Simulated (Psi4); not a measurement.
# CHBr2F (dibromofluoromethane): HF/3-21G

What is the energy change on altering one bond length of CHBr2F (dibromofluoromethane) at HF/3-21G? 

Program for the calculation: Psi4 1.11.

## 1. Starting point

CHBr2F has 5 atoms, charge 0, and is taken as a singlet. As SMILES, `FC(Br)Br`. The shape is that of a PBE0-D4/def2-TZVP optimisation.

Bond lengths: F1–C2 1.338 Å, C2–Br3 1.927 Å, C2–Br4 1.927 Å, C2–H5 1.087 Å. Angles: F1–C2–Br3 109.7°, F1–C2–Br4 109.7°, Br3–C2–Br4 112.1°, F1–C2–H5 110.1°, Br3–C2–H5 107.6°, Br4–C2–H5 107.6°.

## 2. Energy and forces at HF/3-21G

Contents of chbr2f.in:

```
memory 2200 MB

molecule {
  0 1
  F     -0.600920    -0.184840     1.263390
  C     -0.045380     0.120690     0.085480
  Br     1.772910    -0.516240     0.041810
  Br    -1.107080    -0.618300    -1.342960
  H     -0.019530     1.198700    -0.047720
  symmetry c1
  no_reorient
  no_com
}

set puream true
set e_convergence 1e-09
set d_convergence 1e-08
set scf_type pk

gradient('hf/3-21G')
```

Command:

```
$ psi4 -n 1 chbr2f.in chbr2f.out
```

chbr2f.out:

```text
[...]
  Running in c1 symmetry.
[...]
  Nuclear repulsion =  483.601908920114113
[...]
  Multiplicity = 1
[...]
  Nalpha       = 43
  Nbeta        = 43
[...]
    Number of basis functions: 64
[...]
   @RHF iter   1: -5256.96818118672763   -3.13296e+00   1.01856e-02 DIIS/ADIIS
[...]
   @RHF iter  11: -5257.19903430184240    2.72848e-12   2.96608e-09 DIIS
[...]
    Orbital Energies [Eh]
    ---------------------
    Doubly Occupied:
       1A   -486.800416     2A   -486.800315     3A    -64.809214
       4A    -64.809096     5A    -57.997609     6A    -57.997510
       7A    -57.995560     8A    -57.995503     9A    -57.995424
      10A    -57.995375    11A    -26.200429    12A    -11.388382
      13A     -9.802536    14A     -9.802528    15A     -7.384970
      16A     -7.384967    17A     -7.373281    18A     -7.373280
      19A     -7.373142    20A     -7.373141    21A     -3.115336
      22A     -3.114234    23A     -3.110191    24A     -3.109519
      25A     -3.109319    26A     -3.108916    27A     -3.096446
      28A     -3.096444    29A     -3.096440    30A     -3.096439
      31A     -1.652524    32A     -1.123826    33A     -1.024598
      34A     -0.887765    35A     -0.759211    36A     -0.714688
[...]
  @RHF Final Energy: -5257.19903430184240
   => Energetics <=
    Nuclear Repulsion Energy =            483.6019089201141128
    One-Electron Energy =               -8294.9265013828135125
    Two-Electron Energy =                2554.1255581608561442
    Total Energy =                      -5257.1990343018424028
[...]
 Multipole Moments:
 ------------------------------------------------------------------------------------
     Multipole            Electronic (a.u.)      Nuclear  (a.u.)        Total (a.u.)
 ------------------------------------------------------------------------------------
 L = 1.  Multiply by 2.5417464519 to convert [e a0] to [Debye]
 Dipole X            :        -33.1357993           33.2666631            0.1308638
 Dipole Y            :         75.1202554          -74.5489776            0.5712778
 Dipole Z            :         63.3781411          -63.6924254           -0.3142843
 Magnitude           :                                                    0.6650251
[...]
  -Total Gradient:
     Atom            X                  Y                   Z
    ------   -----------------  -----------------  -----------------
       1        0.013030792568     0.007688733996    -0.027667342714
       2       -0.005820286419    -0.033900014568     0.014600114511
       3       -0.021655890812     0.006222471875    -0.001496023416
       4        0.014296886601     0.007496447788     0.015791257825
       5        0.000148497503     0.012492361236    -0.001228006101
[...]
```

Wall time 2.8 s (1 thread of Intel Xeon 6975P-C (Granite Rapids), shared host); peak memory 0.23 GiB.

## 3. The distorted shape, same level

Contents of input.inp:

```
memory 2200 mb

molecule mol {
  F
  C 1 1.337701
  Br 2 1.927113 1 109.65214
  Br 2 3.4688 1 109.65222 3 123.49019
  H 2 1.086516 1 110.1477 3 -118.25454
  symmetry c1
}

set globals {
  basis         3-21G
  puream        true
  e_convergence 1e-09
  d_convergence 1e-08
  scf_type      pk
}

result, w = gradient('hf', return_wfn=True)
oeprop(w, 'WIBERG_LOWDIN_INDICES', 'MAYER_INDICES', 'QUADRUPOLE', title='HF')
```

Command:

```
$ psi4 -n 1 input.inp input.out
```

input.out, shortened:

```text
[...]
  Running in c1 symmetry.
[...]
  Nuclear repulsion =  373.215291924687051
[...]
  Multiplicity = 1
[...]
  Nalpha       = 43
  Nbeta        = 43
[...]
    Number of basis functions: 64
[...]
   @RHF iter   1: -5256.64122977805164   -3.42022e+00   1.17399e-02 ADIIS/DIIS
[...]
   @RHF iter  17: -5257.04630597513460    3.63798e-12   6.29054e-09 DIIS
[...]
  @RHF Final Energy: -5257.04630597513460
   => Energetics <=
    Nuclear Repulsion Energy =            373.2152919246870511
    One-Electron Energy =               -8074.0584993165412016
    Two-Electron Energy =                2443.7969014167197201
    Total Energy =                      -5257.0463059751346009
[...]
  -Total Gradient:
     Atom            X                  Y                   Z
    ------   -----------------  -----------------  -----------------
       1       -0.017579651910    -0.013726580772    -0.007197919122
       2        0.019474480285     0.009307978102     0.006500243794
       3       -0.014056245692    -0.000472200477    -0.007710439500
       4        0.034940287278     0.022602791227     0.014959642835
       5       -0.022778869489    -0.017711988215    -0.006551528118
[...]
 Multipole Moments:
 ------------------------------------------------------------------------------------
     Multipole            Electronic (a.u.)      Nuclear  (a.u.)        Total (a.u.)
 ------------------------------------------------------------------------------------
 L = 1.  Multiply by 2.5417464519 to convert [e a0] to [Debye]
 Dipole X            :          2.7239758           -4.7865386           -2.0625628
 Dipole Y            :         -1.7448061            0.5133244           -1.2314817
 Dipole Z            :          2.9961813           -3.1843045           -0.1881232
 Magnitude           :                                                    2.4095856
 L = 2.  Multiply by 1.3450342976 to convert [e a0^2] to [Debye ang]
 Quadrupole XX       :       -594.4051723          560.3796694          -34.0255029
 Quadrupole XY       :       -614.5877468          612.0193190           -2.5684278
[...]
```

Run time: 2.2 s. Hardware: 1 thread of Intel Xeon 6975P-C (Granite Rapids), shared host; peak memory 0.23 GiB.

## 4. Summary of results

At HF/3-21G:

| quantity | value |
| --- | --- |
| first shape: total energy | -5257.19903 Eh |
| first shape: dipole moment | 1.69 D |
| first shape: HOMO energy | -11.07 eV |
| first shape: LUMO energy | 2.84 eV |
| first shape: HOMO–LUMO gap | 13.90 eV |
| first shape: largest force on an atom | 1.921 eV/Å |
| distorted shape: total energy | -5257.04631 Eh |
| distorted shape: dipole moment | 6.12 D |
| distorted shape: HOMO energy | -8.79 eV |
| distorted shape: LUMO energy | -2.77 eV |
| distorted shape: HOMO–LUMO gap | 6.02 eV |
| distorted shape: largest force on an atom | 2.274 eV/Å |
| energy change with the C2–Br4 bond stretched from 1.927 to 3.469 Å | 4.156 eV |

In words: One bond (distorted shape) is far stretched, which a spin-restricted single reference describes badly; a broken-symmetry solution may lie lower. With the C2–Br4 bond stretched from 1.927 to 3.469 Å the energy rises by 4.16 eV (96 kcal/mol). The first shape isn't relaxed at this level, so the change isn't measured from a minimum. A restricted reference can't describe the breaking bond well at this length. The largest force (first shape) is 1.92 eV/Å: the shape isn't a stationary point for this species at this level.
